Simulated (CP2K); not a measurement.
# CH3F2Ga (SMILES [CH3][Ga]([F])[F]): GFN2-xTB

Aim: the energy difference between two shapes of CH3F2Ga at GFN2-xTB, from 2 runs. 

Program for the calculation: CP2K 2026.2.

4 further runs of the same task are left out: 1 that didn't finish, 3 set aside as unsound or not needed.

### 1 The structure to begin with

CH3F2Ga has 7 atoms, charge 0, and is taken as a singlet. SMILES: `[CH3][Ga]([F])[F]`. The shape is that of a PBE0-D4/def2-TZVP optimisation.

Bond lengths: C1–Ga2 1.935 Å, Ga2–F3 1.747 Å, Ga2–F4 1.747 Å, C1–H5 1.089 Å, C1–H6 1.090 Å, C1–H7 1.091 Å. Angles: C1–Ga2–F3 124.7°, C1–Ga2–F4 124.8°, F3–Ga2–F4 110.6°, Ga2–C1–H5 110.1°, Ga2–C1–H6 110.0°, Ga2–C1–H7 109.2°, H5–C1–H6 110.1°, H5–C1–H7 108.8°, H6–C1–H7 108.6°.

### 2 Energy and gradient at GFN2-xTB

job.inp

```
&GLOBAL
  PROJECT_NAME job
  RUN_TYPE ENERGY_FORCE
  PRINT_LEVEL MEDIUM
&END GLOBAL

&FORCE_EVAL
  METHOD QS
  &DFT
    &QS
      METHOD XTB
      EPS_DEFAULT 1.0E-10
      &XTB
        GFN_TYPE TBLITE
        &TBLITE
          METHOD GFN2
        &END TBLITE
        CHECK_ATOMIC_CHARGES F
      &END XTB
    &END QS
    ! cluster boundary conditions
    &POISSON
      PERIODIC NONE
      POISSON_SOLVER ANALYTIC
    &END POISSON
    ! self-consistent field
    &SCF
      SCF_GUESS ATOMIC
      EPS_SCF 1.0E-07
      MAX_SCF 150
      ADDED_MOS 4
      &DIAGONALIZATION
        ALGORITHM STANDARD
      &END DIAGONALIZATION
      &MIXING
        METHOD DIRECT_P_MIXING
        ALPHA 0.4
      &END MIXING
    &END SCF
    ! extra output
    &PRINT
      &MOMENTS
        PERIODIC F
        REFERENCE COM
        MAX_MOMENT 1
      &END MOMENTS
      &MO ON
        ENERGIES T
        OCCUPATION_NUMBERS T
        NDIGITS 6
        &EACH
          QS_SCF 0
        &END EACH
        ADD_LAST NUMERIC
      &END MO
      &HIRSHFELD OFF
      &END HIRSHFELD
    &END PRINT
  &END DFT
  &SUBSYS
    ! box in angstrom
    &CELL
      ABC 12.6 13.8 12.5
      PERIODIC NONE
    &END CELL
    &COORD
      C      5.915200     8.209650     5.624300
      Ga     6.578200     6.465150     6.135000
      F      7.613900     6.158550     7.508300
      F      6.232600     4.979350     5.283200
      H      4.986100     8.107950     5.064700
      H      5.752900     8.820650     6.511700
      H      6.654900     8.703550     4.991700
    &END COORD
  &END SUBSYS
  &PRINT
    &FORCES ON
    &END FORCES
  &END PRINT
&END FORCE_EVAL
```

Started as:

```console
$ OMP_NUM_THREADS=1 cp2k.psmp -i job.inp > job.out 2>&1
```

What it wrote:

```text
CP2K| version string:                                       CP2K version 2026.2
[...]
 GLOBAL| Method name                                                        CP2K
[...]
 GLOBAL| Run type                                                   ENERGY_FORCE
[...]
                             - Atoms:                                          7
[...]
                             - Spherical basis functions:                     24
[...]
 Number of electrons:                                                         24
[...]
  *** SCF run converged in    15 steps ***
[...]
  Fermi energy:                                                -0.32973076860603
[...]
 TB_DIPOLE| Moment [Debye]         -1.73774343       4.52758003      -1.32011160
 TB_DIPOLE| Derivative [a.u.]       0.00000000       0.00000000       0.00000000
[...]
 ENERGY| Total FORCE_EVAL ( QS ) energy [hartree]            -14.448370195870377
 FORCES| Atomic forces [hartree/bohr]
 FORCES|   Atom     x               y               z               |f|
 FORCES|      1 -7.05555096E-03  2.13208684E-02 -6.68555114E-03   2.34319615E-02
 FORCES|      2  6.67255366E-03 -1.88981705E-02  5.71609396E-03   2.08407666E-02
 FORCES|      3  5.23828095E-04 -5.20022947E-04  6.13613218E-04   9.59865053E-04
 FORCES|      4  3.36667796E-05 -9.57947830E-04 -1.80683634E-04   9.75419947E-04
 FORCES|      5  2.46951165E-04 -5.89389085E-04  1.06312482E-04   6.47816884E-04
 FORCES|      6  2.64624138E-04 -4.50572466E-04  8.92421767E-05   5.30099659E-04
 FORCES|      7 -6.86072878E-04  9.52344785E-05  3.40972936E-04   7.72028590E-04
 FORCES| Sum    -2.80808363E-17 -5.92652013E-17 -4.13081028E-17
 FORCES| Total atomic force                                       7.75064952E-17
[...]
```

It took 0.3 s on 1 thread of Arm Neoverse V1, shared host.

### 3 The distorted shape at the same level

mol.inp

```
&GLOBAL
 PROJECT_NAME mol
 RUN_TYPE ENERGY_FORCE
 PRINT_LEVEL MEDIUM
&END
&FORCE_EVAL
 METHOD QUICKSTEP
 &DFT
  &QS
   METHOD XTB
   EPS_DEFAULT 1.0E-10
   &XTB
    GFN_TYPE TBLITE
    &TBLITE
     METHOD GFN2
    &END
    CHECK_ATOMIC_CHARGES F
   &END
  &END
  &POISSON
   PERIODIC NONE
   POISSON_SOLVER ANALYTIC
  &END
  &SCF
   SCF_GUESS ATOMIC
   EPS_SCF 1.0E-07
   MAX_SCF 150
   ADDED_MOS 4
   &DIAGONALIZATION
    ALGORITHM STANDARD
   &END
   &MIXING
    METHOD DIRECT_P_MIXING
    ALPHA 0.4
   &END
  &END
  &PRINT
   &MOMENTS
    PERIODIC F
    REFERENCE COM
    MAX_MOMENT 1
   &END
   &MO ON
    ENERGIES T
    OCCUPATION_NUMBERS T
    NDIGITS 6
    &EACH
     QS_SCF 0
    &END
    ADD_LAST NUMERIC
   &END
   &HIRSHFELD OFF
   &END
  &END
 &END
 &SUBSYS
  &CELL
   ABC 12.6 13.9 12.5
   PERIODIC NONE
  &END
  &COORD
   C      5.909550     8.261383     5.605757
   Ga     6.605471     6.518327     6.113466
   F      7.615266     6.244800     7.519456
   F      6.213321     5.020128     5.284942
   H      4.984734     8.147041     5.043696
   H      5.763658     8.879872     6.497112
   H      6.679331     8.783597     4.980544
  &END
 &END
 &PRINT
  &FORCES ON
  &END
 &END
&END
```

Started as:

```console
$ OMP_NUM_THREADS=1 cp2k.psmp -i mol.inp > mol.out 2>&1
```

What it wrote:

```text
CP2K| version string:                                       CP2K version 2026.2
[...]
 GLOBAL| Method name                                                        CP2K
[...]
 GLOBAL| Run type                                                   ENERGY_FORCE
[...]
                             - Atoms:                                          7
[...]
                             - Spherical basis functions:                     24
[...]
 Number of electrons:                                                         24
[...]
  *** SCF run converged in    14 steps ***
[...]
  Fermi energy:                                                -0.33198825550174
[...]
 TB_DIPOLE| Moment [Debye]         -1.69093647       4.53809820      -1.38509349
 TB_DIPOLE| Derivative [a.u.]       0.00000000       0.00000000       0.00000000
[...]
 ENERGY| Total FORCE_EVAL ( QS ) energy [hartree]            -14.448013257618172
 FORCES| Atomic forces [hartree/bohr]
 FORCES|   Atom     x               y               z               |f|
 FORCES|      1  6.74707158E-03  2.81080753E-02 -1.03624644E-02   3.07077766E-02
 FORCES|      2  4.63377688E-03 -1.76757366E-02  5.74341444E-03   1.91543823E-02
 FORCES|      3  3.09641842E-04 -6.46644270E-04 -6.48684937E-04   9.66860398E-04
 FORCES|      4  1.03290744E-03  6.70716808E-04  7.53317503E-04   1.44369182E-03
 FORCES|      5  1.17657185E-03  8.59984464E-04  3.46617094E-05   1.45777091E-03
 FORCES|      6 -1.47044565E-03 -3.41007370E-03 -2.05008060E-03   4.24189150E-03
 FORCES|      7 -1.24295239E-02 -7.90632199E-03  6.52983627E-03   1.61134030E-02
 FORCES| Sum    -1.73472348E-17  3.64291930E-17  3.29597460E-17
 FORCES| Total atomic force                                       5.20994963E-17
[...]
```

It took 0.3 s on 1 thread of Arm Neoverse V1, shared host.

### 4 Results

At GFN2-xTB:

| quantity | value |
| --- | --- |
| first shape: total energy | -14.44837 Eh |
| first shape: dipole moment (from atomic charges alone) | 5.03 D |
| first shape: HOMO energy | -12.82 eV |
| first shape: LUMO energy | -8.08 eV |
| first shape: HOMO–LUMO gap | 4.74 eV |
| first shape: largest force on an atom | 1.205 eV/Å |
| distorted shape: total energy | -14.44801 Eh |
| distorted shape: dipole moment (from atomic charges alone) | 5.04 D |
| distorted shape: HOMO energy | -12.80 eV |
| distorted shape: LUMO energy | -8.14 eV |
| distorted shape: HOMO–LUMO gap | 4.66 eV |
| distorted shape: largest force on an atom | 1.579 eV/Å |
| energy change with the atoms displaced | 0.010 eV |

With the atoms displaced the energy rises by 0.01 eV (0.9 kJ/mol). The first shape isn't relaxed at this level, so the change isn't measured from a minimum. The largest force (first shape) is 1.20 eV/Å: the shape isn't a stationary point for this species at this level. The dipole (first shape) comes from point charges on the atoms alone, without atomic dipoles, so it is partial. The dipole (distorted shape) comes from point charges on the atoms alone, without atomic dipoles, so it is partial.
